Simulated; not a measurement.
# LiAl5B: what a guessed cell relaxes into, part 2 of 3

Where does this trial cell of LiAl5B go when cell and atoms are let free?

DFT PBE, scalar-relativistic, plane waves, PAW. Earlier steps stand in the parts before.

### 3 A loose first relaxation

input.yaml reads:

```yaml
crystal:
  lattice:
    - [3.85361084, 0.0, 0.0]
    - [0.0, 3.85361084, 0.0]
    - [0.0, 0.0, 6.24098431]
  atoms:
    - { symbol: Li, position: [0.0, 0.0, 0.0] }
    - { symbol: Al, position: [0.5, 0.5, 0.0] }
    - { symbol: Al, position: [0.5, 0.0, 0.30078] }
    - { symbol: Al, position: [0.0, 0.5, 0.30078] }
    - { symbol: Al, position: [0.5, 0.0, 0.69922] }
    - { symbol: Al, position: [0.0, 0.5, 0.69922] }
    - { symbol: B, position: [0.0, 0.0, 0.5] }
basis:
  ecutwfc: 420
kpoints:
  mp_grid: { grid: [4, 4, 4] }
hamiltonian:
  xc: pbe
scf:
  occupations: { method: gaussian, width: 0.1 }
  lower_state_search: "off"
output:
  forces: true
  stress: true
  eigenvalues: true
relax:
  adjacent_minimum: "off"
  f_tol: 0.04
  max_steps: 70
  cell: { stress_tol: 0.4 }
```

Launch:

```console
$ dft run input.yaml --threads 1 --pin off --max-ram 2048MiB --backend cpu --events-out ev --progress --plain --runs-dir out
```

Standard output:

```text
Warning: RAYON_NUM_THREADS=1 ignored (pool sized by the plan → 1); use --threads N
Engine: dft, aarch64-unknown-linux-gnu
Pseudopotentials: kind: paw
Pseudopotential: Li, paw, valence charge 3, recommended cutoff 420 eV (normal), Li.paw
Pseudopotential: Al, paw, valence charge 3, recommended cutoff 420 eV (normal), Al.paw
Pseudopotential: B, paw, valence charge 3, recommended cutoff 420 eV (normal), B.paw
Functional definition: PBE
  parameter kappa = 0.804
  parameter beta = 0.06672455060314922
  exchange = pbe_x(kappa = kappa, mu = beta*pi^2/3)
  correlation = pbe_c(beta = beta)
Crystal: 7 atoms, lattice volume = 92.681 Å³
Basis set: ecut = 420 eV, 1829 PW (Γ), exchange–correlation on 54×54×90 points (8 copies of the dense FFT grid, shifted against one another)
Bands: 18, of which v1, the nominal top of the filled ones, is band 11 counted from 1 (10 counted from 0)
Symmetry: 16 space group operations
Space group: P4/mmm (ITA 123), of the structure as read, at distance tolerance 4.5e-5 Å
k-points: 18 of 64
Non-local potential: Li, projectors of the file, l = 0: 3, l = 1: 2, l = 2: 1
Non-local potential: Al, projectors of the file, l = 0: 2, l = 1: 2, l = 2: 1
Non-local potential: B, projectors of the file, l = 0: 2, l = 1: 2, l = 2: 1
PAW form: soft (Blöchl's): semilocal exchange-correlation on the pseudo side does not see the compensation charge
PAW one-centre angular grid: Li, 110 points (default); XC on 64 Gauss nodes
PAW one-centre angular grid: Al, 110 points (default); XC on 64 Gauss nodes
PAW one-centre angular grid: B, 110 points (default); XC on 64 Gauss nodes
Initial density: superposition of atomic densities (neutral atoms: chi_scale 0, normalization atom), corrected by the library's trained network
Initial wavefunctions: pseudopotential atomic-orbital guess
Functional: x = pbe(κ = 0.804, μ = 0.2195149727645171), c = pbe(β = 0.06672455060314922)
SCF iter   1: F=—  HF=-3046.676323 eV  |F-HF|=—  |Δ(HF+E_count)|=         —  Δρ=2.67e-3  dr2=1.20e-2  ethr=1.77e-3  ⟨swp⟩=6.9  Hψ=2003  notcnv=0
preconditioner: auto → Kerker (q_TF=auto, 2.130 Å⁻¹)  [metal: Δε(μ)=0.075 eV  Ē_g=7.861 eV  σ=0.100 eV  W_gap=0.39  n_scr=16 (ndim 8)  ℏωp=16.8 eV  f_vac=0.000  D(μ)=2.83/eV (n_scr^D=20)]
SCF iter   2: F=—  HF=-3046.674373 eV  |F-HF|=—  |Δ(HF+E_count)|=   1.95e-3  Δρ=1.59e-3  dr2=4.59e-3  ethr=5.73e-5  ⟨swp⟩=1.0  Hψ=468  notcnv=0  defer=1
SCF iter   3: F=—  HF=-3046.673127 eV  |F-HF|=—  |Δ(HF+E_count)|=   1.25e-3  Δρ=2.36e-4  dr2=9.10e-5  ethr=2.19e-5  ⟨swp⟩=2.6  Hψ=428  notcnv=0  defer=1
SCF iter   4: F=—  HF=-3046.672973 eV  |F-HF|=—  |Δ(HF+E_count)|=   1.53e-4  Δρ=8.79e-5  dr2=9.14e-6  ethr=4.33e-7  ⟨swp⟩=2.3  Hψ=461  notcnv=0  defer=1
SCF iter   5: F=—  HF=-3046.672973 eV  |F-HF|=—  |Δ(HF+E_count)|=   8.38e-8  Δρ=1.14e-5  dr2=1.18e-7  ethr=4.35e-8  ⟨swp⟩=2.1  Hψ=468  notcnv=0  defer=1
SCF iter   6: F=-3046.672973 eV  HF=-3046.672973 eV  |F-HF|=5.72e-10  |Δ(HF+E_count)|=   3.16e-8  Δρ=2.79e-6  dr2=8.87e-9  ethr=4.76e-10  ⟨swp⟩=8.1  Hψ=1447  notcnv=0
SCF 1 converged in 6 iterations: F = -3046.672973 eV  dr2 = 8.87e-9
relax step   1: F+E_penalty+E_count = -3046.67297348 eV  Δ(F+E_penalty+E_count) = +0.000e0 eV  max|allowed force component| = 7.646e-1 eV/Å  Δτ_max = 0.0000 Å  P = +12.790 GPa  Ω = 92.681 Å³  (6 SCF iters, dr2 threshold 1.00e-7 eV, accepted)
Crystal: 7 atoms, lattice volume = 100.779 Å³
Basis set: ecut = 420 eV, 1997 PW (Γ), exchange–correlation on 54×54×90 points (8 copies of the dense FFT grid, shifted against one another)
Initial density: handed on by an earlier stage of this run
Initial wavefunctions: those handed on with the density
iter 1 solved again at ethr=2.91e-4 eV; its pass at ethr=3.10e-3 eV (dr2=6.10e-2 eV) is discarded
SCF iter   1: F=—  HF=-3047.168767 eV  |F-HF|=—  |Δ(HF+E_count)|=         —  Δρ=4.97e-3  dr2=6.16e-2  ethr=2.91e-4  ⟨swp⟩=1.1  Hψ=2229  notcnv=0
preconditioner: auto → Kerker (q_TF=auto, 2.101 Å⁻¹)  [metal: Δε(μ)=0.036 eV  Ē_g=7.453 eV  σ=0.100 eV  W_gap=0.20  n_scr=16 (ndim 8)  ℏωp=16.1 eV  f_vac=0.000  D(μ)=2.79/eV (n_scr^D=16)]
SCF iter   2: F=—  HF=-3047.152165 eV  |F-HF|=—  |Δ(HF+E_count)|=   1.66e-2  Δρ=2.63e-3  dr2=2.03e-2  ethr=2.91e-4  ⟨swp⟩=1.0  Hψ=324  notcnv=0
SCF iter   3: F=—  HF=-3047.145746 eV  |F-HF|=—  |Δ(HF+E_count)|=   6.42e-3  Δρ=4.92e-4  dr2=6.10e-4  ethr=9.65e-5  ⟨swp⟩=2.3  Hψ=467  notcnv=0
SCF iter   4: F=—  HF=-3047.145580 eV  |F-HF|=—  |Δ(HF+E_count)|=   1.66e-4  Δρ=1.21e-4  dr2=2.75e-5  ethr=2.90e-6  ⟨swp⟩=1.8  Hψ=396  notcnv=0
SCF iter   5: F=—  HF=-3047.145579 eV  |F-HF|=—  |Δ(HF+E_count)|=   1.43e-6  Δρ=3.27e-5  dr2=1.64e-6  ethr=1.31e-7  ⟨swp⟩=1.8  Hψ=391  notcnv=0
SCF iter   6: F=-3047.145579 eV  HF=-3047.145579 eV  |F-HF|=1.57e-8  |Δ(HF+E_count)|=   4.57e-8  Δρ=5.10e-6  dr2=3.42e-8  ethr=3.33e-9  ⟨swp⟩=6.1  Hψ=1398  notcnv=0
SCF 2 converged in 6 iterations: F = -3047.145579 eV  dr2 = 3.42e-8
relax step   2: F+E_penalty+E_count = -3047.14557879 eV  Δ(F+E_penalty+E_count) = -4.726e-1 eV  max|allowed force component| = 3.017e-1 eV/Å  Δτ_max = 0.0008 Å  P = +3.440 GPa  Ω = 100.779 Å³  energy of the carried Pulay correction = -3.668e-3 eV  (6 SCF iters, dr2 threshold 7.00e-7 eV, accepted)
Crystal: 7 atoms, lattice volume = 104.233 Å³
Basis set: ecut = 420 eV, 2071 PW (Γ), exchange–correlation on 54×54×90 points (8 copies of the dense FFT grid, shifted against one another)
iter 1 solved again at ethr=8.89e-5 eV; its pass at ethr=3.10e-3 eV (dr2=1.87e-2 eV) is discarded
SCF iter   1: F=—  HF=-3047.258087 eV  |F-HF|=—  |Δ(HF+E_count)|=         —  Δρ=3.05e-3  dr2=1.90e-2  ethr=8.89e-5  ⟨swp⟩=1.2  Hψ=2213  notcnv=0
preconditioner: auto → none  [insulator: Δε(μ)=0.243 eV  Ē_g=7.302 eV  σ=0.100 eV  W_gap=0.73  n_scr=16 (ndim 8)  ℏωp=15.9 eV  f_vac=0.000  D(μ)=2.45/eV (n_scr^D=16)  ε∞_Penn≈5.7]
SCF iter   2: F=—  HF=-3047.256252 eV  |F-HF|=—  |Δ(HF+E_count)|=   1.83e-3  Δρ=1.93e-3  dr2=2.23e-2  ethr=8.89e-5  ⟨swp⟩=2.1  Hψ=444  notcnv=0
SCF iter   3: F=—  HF=-3047.254426 eV  |F-HF|=—  |Δ(HF+E_count)|=   1.83e-3  Δρ=1.42e-3  dr2=1.13e-2  ethr=8.89e-5  ⟨swp⟩=1.9  Hψ=387  notcnv=0
SCF iter   4: F=—  HF=-3047.252865 eV  |F-HF|=—  |Δ(HF+E_count)|=   1.56e-3  Δρ=6.19e-4  dr2=1.30e-3  ethr=5.40e-5  ⟨swp⟩=1.0  Hψ=324  notcnv=0
SCF iter   5: F=—  HF=-3047.252632 eV  |F-HF|=—  |Δ(HF+E_count)|=   2.33e-4  Δρ=1.78e-4  dr2=8.64e-5  ethr=6.20e-6  ⟨swp⟩=1.2  Hψ=327  notcnv=0
SCF iter   6: F=—  HF=-3047.252688 eV  |F-HF|=—  |Δ(HF+E_count)|=   5.62e-5  Δρ=2.64e-5  dr2=1.48e-6  ethr=4.11e-7  ⟨swp⟩=1.7  Hψ=367  notcnv=0
SCF iter   7: F=-3047.252688 eV  HF=-3047.252688 eV  |F-HF|=7.04e-9  |Δ(HF+E_count)|=   5.60e-8  Δρ=3.22e-6  dr2=1.56e-8  ethr=3.33e-9  ⟨swp⟩=5.6  Hψ=1373  notcnv=0
SCF 3 converged in 7 iterations: F = -3047.252688 eV  dr2 = 1.56e-8
relax step   3: F+E_penalty+E_count = -3047.25268798 eV  Δ(F+E_penalty+E_count) = -1.071e-1 eV  max|allowed force component| = 2.402e-2 eV/Å  Δτ_max = 0.0013 Å  P = +0.322 GPa  Ω = 104.233 Å³  energy of the carried Pulay correction = -5.141e-3 eV  (7 SCF iters, dr2 threshold 7.00e-7 eV, accepted)
Basis set: ecut = 420 eV, 2071 PW (Γ), exchange–correlation on 54×54×96 points (8 copies of the dense FFT grid, shifted against one another)
Initial wavefunctions: pseudopotential atomic-orbital guess (no wavefunctions were taken with the density)
iter 1 solved again at ethr=3.33e-7 eV; its pass at ethr=3.10e-3 eV (dr2=6.99e-5 eV) is discarded
SCF iter   1: F=—  HF=-3047.264785 eV  |F-HF|=—  |Δ(HF+E_count)|=         —  Δρ=2.48e-4  dr2=4.72e-6  ethr=3.33e-7  ⟨swp⟩=2.6  Hψ=2688  notcnv=0
preconditioner: auto → none  [insulator: Δε(μ)=0.239 eV  Ē_g=7.303 eV  σ=0.100 eV  W_gap=0.78  n_scr=16 (ndim 8)  ℏωp=15.9 eV  f_vac=0.000  D(μ)=2.51/eV (n_scr^D=16)  ε∞_Penn≈5.7]
SCF iter   2: F=—  HF=-3047.264812 eV  |F-HF|=—  |Δ(HF+E_count)|=   2.72e-5  Δρ=1.26e-4  dr2=1.17e-6  ethr=2.25e-8  ⟨swp⟩=2.7  Hψ=529  notcnv=0
SCF iter   3: F=—  HF=-3047.264855 eV  |F-HF|=—  |Δ(HF+E_count)|=   4.30e-5  Δρ=5.06e-6  dr2=2.90e-8  ethr=5.57e-9  ⟨swp⟩=2.0  Hψ=514  notcnv=0
SCF iter   4: F=—  HF=-3047.264855 eV  |F-HF|=—  |Δ(HF+E_count)|=   3.30e-8  Δρ=2.44e-6  dr2=4.95e-8  ethr=1.38e-10  ⟨swp⟩=2.1  Hψ=460  notcnv=0
iter 5 did not close the SCF: its close was put off for the readings that it lacked (scf_convergence_deferred on its scf_iter line)
SCF iter   5: F=-3047.264855 eV  HF=-3047.264855 eV  |F-HF|=1.38e-9  |Δ(HF+E_count)|=   6.34e-9  Δρ=8.80e-7  dr2=2.13e-9  ethr=1.38e-10  ⟨swp⟩=1.9  Hψ=387  notcnv=0
SCF iter   6: F=-3047.264855 eV  HF=-3047.264855 eV  |F-HF|=2.18e-11  |Δ(HF+E_count)|=  4.41e-11  Δρ=1.08e-7  dr2=3.30e-11  ethr=1.02e-11  ⟨swp⟩=2.5  Hψ=998  notcnv=0
SCF 4 converged in 6 iterations: F = -3047.264855 eV  dr2 = 3.30e-11
relax step   4: F+E_penalty+E_count = -3047.26485497 eV  Δ(F+E_penalty+E_count) = -1.217e-2 eV  max|allowed force component| = 2.532e-2 eV/Å  Δτ_max = 0.0000 Å  P = +0.464 GPa  Ω = 104.233 Å³  stress off target by 5.76e-1 GPa  SCF on the basis re-selected at this cell (its energy is not comparable with the rows above)  (6 SCF iters)
basis re-selected at this cell: Δ(F+E_penalty+E_count) = -1.217e-2 eV, ΔP = +0.141 GPa vs the last step (what re-selecting the basis moved, of the pressure what is left beyond the Pulay correction that the steps carried, after the strain that the cell walked since its last selection, with what the two solves' SCF thresholds leave and, on support functions, any second-order correction that the steps lacked; it is no measure of the basis error at this ecutwfc). The dense FFT grid was sized anew with the basis: this SCF ran on 27×27×48 points, the steps before it on 27×27×45, so part of this shift can come from that change (see relax.cell in the input reference). This SCF's stress stands 5.76e-1 GPa from its target on what of the cell is left free (relax.cell.stress_tol is 4.00e-1 GPa) and its largest allowed force component is 2.53e-2 eV/Å (relax.f_tol is 4.00e-2 eV/Å): not within both, so this SCF does not close the relaxation
Crystal: 7 atoms, lattice volume = 104.702 Å³
Basis set: ecut = 420 eV, 2087 PW (Γ), exchange–correlation on 54×54×96 points (8 copies of the dense FFT grid, shifted against one another)
iter 1 solved again at ethr=6.27e-7 eV; its pass at ethr=3.10e-3 eV (dr2=1.32e-4 eV) is discarded
SCF iter   1: F=—  HF=-3047.265640 eV  |F-HF|=—  |Δ(HF+E_count)|=         —  Δρ=2.50e-4  dr2=1.44e-4  ethr=6.27e-7  ⟨swp⟩=2.5  Hψ=1993  notcnv=0
preconditioner: auto → none  [insulator: Δε(μ)=0.221 eV  Ē_g=7.282 eV  σ=0.100 eV  W_gap=0.78  n_scr=16 (ndim 8)  ℏωp=15.8 eV  f_vac=0.000  D(μ)=2.54/eV (n_scr^D=16)  ε∞_Penn≈5.7]
SCF iter   2: F=—  HF=-3047.265498 eV  |F-HF|=—  |Δ(HF+E_count)|=   1.43e-4  Δρ=9.97e-5  dr2=5.99e-5  ethr=6.27e-7  ⟨swp⟩=2.1  Hψ=462  notcnv=0
SCF iter   3: F=—  HF=-3047.265491 eV  |F-HF|=—  |Δ(HF+E_count)|=   6.80e-6  Δρ=6.04e-5  dr2=2.58e-5  ethr=2.85e-7  ⟨swp⟩=1.9  Hψ=384  notcnv=0
iter 4 did not close the SCF: its close was put off for the readings that it lacked (scf_convergence_deferred on its scf_iter line)
SCF iter   4: F=-3047.265486 eV  HF=-3047.265486 eV  |F-HF|=3.87e-7  |Δ(HF+E_count)|=   4.89e-6  Δρ=1.56e-5  dr2=3.06e-7  ethr=1.23e-7  ⟨swp⟩=1.3  Hψ=337  notcnv=0
iter 5 did not close the SCF: its close was put off for the readings that it lacked (scf_convergence_deferred on its scf_iter line)
SCF iter   5: F=-3047.265486 eV  HF=-3047.265486 eV  |F-HF|=1.55e-9  |Δ(HF+E_count)|=   2.98e-7  Δρ=1.72e-6  dr2=2.74e-9  ethr=1.46e-9  ⟨swp⟩=2.5  Hψ=467  notcnv=0
SCF iter   6: F=-3047.265486 eV  HF=-3047.265486 eV  |F-HF|=2.73e-12  |Δ(HF+E_count)|=  9.92e-10  Δρ=3.17e-7  dr2=1.05e-10  ethr=1.30e-11  ⟨swp⟩=1.0  Hψ=906  notcnv=0
SCF 5 converged in 6 iterations: F = -3047.265486 eV  dr2 = 1.05e-10
relax step   5: F+E_penalty+E_count = -3047.26548572 eV  Δ(F+E_penalty+E_count) = -6.308e-4 eV  max|allowed force component| = 1.036e-2 eV/Å  Δτ_max = 0.0003 Å  P = +0.096 GPa  Ω = 104.702 Å³  energy of the carried Pulay correction = -2.118e-4 eV  (6 SCF iters, dr2 threshold 7.00e-7 eV, accepted)
iter 1 solved again at ethr=3.71e-7 eV; its pass at ethr=3.10e-3 eV (dr2=7.78e-5 eV) is discarded
SCF iter   1: F=—  HF=-3047.265811 eV  |F-HF|=—  |Δ(HF+E_count)|=         —  Δρ=1.70e-5  dr2=1.24e-8  ethr=3.71e-7  ⟨swp⟩=2.6  Hψ=2686  notcnv=0
eigensolver tolerance schedule: the retry pair's looser diagonalisation over-reported the residual by 6258.59 of it (diagonalisation noise at 2.97 of the residual, at the tolerance the schedule requests for it); recorded, not acted on — ethr = c·dr2/N_el stays at c = 1.0e-1
preconditioner: auto → none  [insulator: Δε(μ)=0.220 eV  Ē_g=7.282 eV  σ=0.100 eV  W_gap=0.78  n_scr=16 (ndim 8)  ℏωp=15.8 eV  f_vac=0.000  D(μ)=2.55/eV (n_scr^D=16)  ε∞_Penn≈5.7]
SCF iter   2: F=—  HF=-3047.265712 eV  |F-HF|=—  |Δ(HF+E_count)|=   9.87e-5  Δρ=8.52e-6  dr2=3.81e-9  ethr=5.92e-11  ⟨swp⟩=3.4  Hψ=658  notcnv=0
iter 3 did not close the SCF: its close was put off for the readings that it lacked (scf_convergence_deferred on its scf_iter line)
SCF iter   3: F=-3047.265712 eV  HF=-3047.265712 eV  |F-HF|=6.24e-8  |Δ(HF+E_count)|=   2.26e-7  Δρ=3.96e-6  dr2=7.60e-10  ethr=1.81e-11  ⟨swp⟩=2.2  Hψ=472  notcnv=0
iter 4 did not close the SCF: its close was put off for the readings that it lacked (scf_convergence_deferred on its scf_iter line)
SCF iter   4: F=-3047.265712 eV  HF=-3047.265712 eV  |F-HF|=5.86e-10  |Δ(HF+E_count)|=   6.15e-8  Δρ=7.65e-7  dr2=2.17e-9  ethr=3.62e-12  ⟨swp⟩=2.4  Hψ=499  notcnv=0  recentre
iter 5 did not close the SCF: its close was put off for the readings that it lacked (scf_convergence_deferred on its scf_iter line)
SCF iter   5: F=-3047.265712 eV  HF=-3047.265712 eV  |F-HF|=3.06e-10  |Δ(HF+E_count)|=  7.30e-10  Δρ=2.93e-7  dr2=2.05e-11  ethr=3.62e-12  ⟨swp⟩=2.0  Hψ=391  notcnv=0
SCF iter   6: F=-3047.265712 eV  HF=-3047.265712 eV  |F-HF|=1.82e-12  |Δ(HF+E_count)|=  3.17e-10  Δρ=2.63e-8  dr2=9.05e-13  ethr=1.00e-12  ⟨swp⟩=1.4  Hψ=763  notcnv=0
SCF 6 converged in 6 iterations: F = -3047.265712 eV  dr2 = 9.05e-13
relax step   6: F+E_penalty+E_count = -3047.26571211 eV  Δ(F+E_penalty+E_count) = -2.264e-4 eV  max|allowed force component| = 1.043e-2 eV/Å  Δτ_max = 0.0000 Å  P = +0.097 GPa  Ω = 104.702 Å³  stress off target by 1.50e-1 GPa  SCF on the basis re-selected at this cell (its energy is not comparable with the rows above)  (6 SCF iters)
basis re-selected at this cell: Δ(F+E_penalty+E_count) = -2.264e-4 eV, ΔP = +0.001 GPa vs the last step (what re-selecting the basis moved, of the pressure what is left beyond the Pulay correction that the steps carried, after the strain that the cell walked since its last selection, with what the two solves' SCF thresholds leave and, on support functions, any second-order correction that the steps lacked; it is no measure of the basis error at this ecutwfc). This SCF's stress stands 1.50e-1 GPa from its target on what of the cell is left free (relax.cell.stress_tol is 4.00e-1 GPa) and its largest allowed force component is 1.04e-2 eV/Å (relax.f_tol is 4.00e-2 eV/Å): within both
SCF converged after 6 iterations
Free energy (F): -3047.265712 eV
Harris-Foulkes:  -3047.265712 eV  (|F-HF|=1.82e-12)
Internal energy: -3047.252972 eV  (E = F + TS)
E sigma→0 (E₀):  -3047.259342 eV
Entropy (-TS):   -0.012740 eV (-1.820 meV/atom)
Fermi energy:    7.152396 eV
--- Per-component energies (eV) ---
  E_band       = -26.778328
  E_kinetic    = 180.515657
  E_local      = -113.195657  (includes V_loc(G=0)·N_el)
  E_nonlocal   = 31.295709
  E_hartree    = 51.765600
  E_xc         = -240.251054
  E_vxc        = -195.110149  (∫ρ·V_xc dr)
  E_paw        = -2436.476349  (= ΣΔE_a)
  E_vpaw       = -33.815091  (= ΣTr[D̂ρ^β])
  E_aug_tail   = 0.000003  (compensation charges beyond the density's cutoff)
  E_ewald      = -520.906881
  E_smearing   = -0.012740  (= −TS)
  E_closure    = 0.000000  (closes the sum)
  Σ components = -3047.265712   (vs F -3047.265712, Δ=0.00e0)
--- Forces (eV/Å), atoms counted from 1 ---
  atom   1  Li     0.00000000    -0.00000000     0.00000000
  atom   2  Al     0.00000000     0.00000000     0.00000000
  atom   3  Al     0.00000000     0.00000000    -0.01043087
  atom   4  Al     0.00000000     0.00000000    -0.01043087
  atom   5  Al     0.00000000     0.00000000     0.01043087
  atom   6  Al     0.00000000     0.00000000     0.01043087
  atom   7  B     -0.00000000    -0.00000000     0.00000000
  max |Σ_I F_I| component: 1.04e-17 eV/Å
--- Stress (GPa, compression-positive) ---
        0.149740       0.000000       0.000000
        0.000000       0.149740       0.000000
        0.000000       0.000000      -0.007537
  P = ⅓ Tr σ = 0.0973 GPa (0.973 kbar)
--- Band table (eV; the first three rows and the last of 18) ---
  k-point 0: bands = ["-38.8785", "-4.1013", "-0.9644", "-0.3022", "4.0312", "4.0312", "5.9886", "6.2294", "6.5561", "7.5209", "7.5209", "7.7274", "7.7274", "8.7556", "8.8058", "9.7379", "10.2633", "12.0584"]
  k-point 1: bands = ["-38.8785", "-4.0138", "-1.7602", "0.8922", "4.0998", "4.0998", "4.6633", "6.3608", "6.5976", "6.5976", "6.8056", "8.1767", "8.6695", "9.0299", "9.0299", "10.6875", "11.1343", "12.6759"]
  k-point 2: bands = ["-38.8785", "-3.9058", "-2.1922", "2.3817", "3.0151", "4.1799", "4.1799", "6.1936", "6.1936", "6.5511", "6.8797", "7.6905", "8.5432", "10.2221", "10.2221", "11.5495", "11.5495", "11.9766"]
  k-point 17: bands = ["-38.8778", "-0.9395", "0.7025", "0.7025", "1.7948", "2.2538", "2.2538", "2.5885", "2.6367", "6.9186", "6.9186", "7.4614", "8.3988", "8.3988", "8.5008", "8.5432", "8.8400", "14.9591"]
--- Relaxed structure (4 steps of the walk, 4 accepted, 2 SCFs on fresh bases) ---
  F+E_penalty+E_count = -3047.26571211 eV   max|allowed force component| = 1.043e-2 eV/Å   (the final SCF, on the basis selected at the relaxed cell)
  cell:  # Å, volume = 104.7024 Å³
    - [3.9074890023403244, 1.6400058871175806e-34, 0.0]
    - [1.6400058871175806e-34, 3.9074890023403244, 0.0]
    - [0.0, 0.0, 6.857428361976093]
  atoms:
    - { symbol: Li, position: [7.139611668680506e-36, 7.58583739797303e-36, 0.0] }
    - { symbol: Al, position: [0.49999999999999994, 0.49999999999999994, 0.0] }
    - { symbol: Al, position: [0.49999999999999994, -2.231128646462684e-37, 0.3010761356973309] }
    - { symbol: Al, position: [1.3386771878775935e-35, 0.49999999999999994, 0.3010761356973309] }
    - { symbol: Al, position: [0.49999999999999994, -3.346692969693986e-36, 0.698923864302669] }
    - { symbol: Al, position: [6.336405355953941e-35, 0.49999999999999994, 0.698923864302669] }
    - { symbol: B, position: [1.00847014820112e-34, 4.462257292925311e-36, 0.49999999999999994] }
```

It took 12 s on 1 thread of Arm Neoverse V2, shared host; peak memory 0.35 GiB.

Relaxation path:

| step | energy from step 1 (eV/cell) | largest force component (eV/Å) | pressure (GPa) | volume (Å³) |
| --- | --- | --- | --- | --- |
| 1 | 0.0000 | 0.7646 | 12.79 | 92.68 |
| 2 | -0.4726 | 0.3017 | 3.44 | 100.78 |
| 3 | -0.5797 | 0.0240 | 0.32 | 104.23 |
| 4 | -0.5919 | 0.0253 | 0.46 | 104.23 |
| 5 | -0.5925 | 0.0104 | 0.10 | 104.70 |
| 6 | -0.5927 | 0.0104 | 0.10 | 104.70 |

Step 1 is the start. Steps 4, 6 each repeat the geometry before them on a plane-wave basis chosen anew, so the energy can jump there without any move.

|  | before | after | change |
| --- | --- | --- | --- |
| a (Å) | 3.854 | 3.907 | +1.4 % |
| b (Å) | 3.854 | 3.907 | +1.4 % |
| c (Å) | 6.241 | 6.857 | +9.9 % |
| volume (Å³/atom) | 13.24 | 14.96 | +13.0 % |
| shortest distance (Å) | 2.293 | 2.383 | +3.9 % |
| space group (0.01 Å) | P4/mmm | P4/mmm | same |

Forces and stress were held to the start's 16 operations: a distortion of lower symmetry was not tested.

(Part 2 of 3 ends here.)
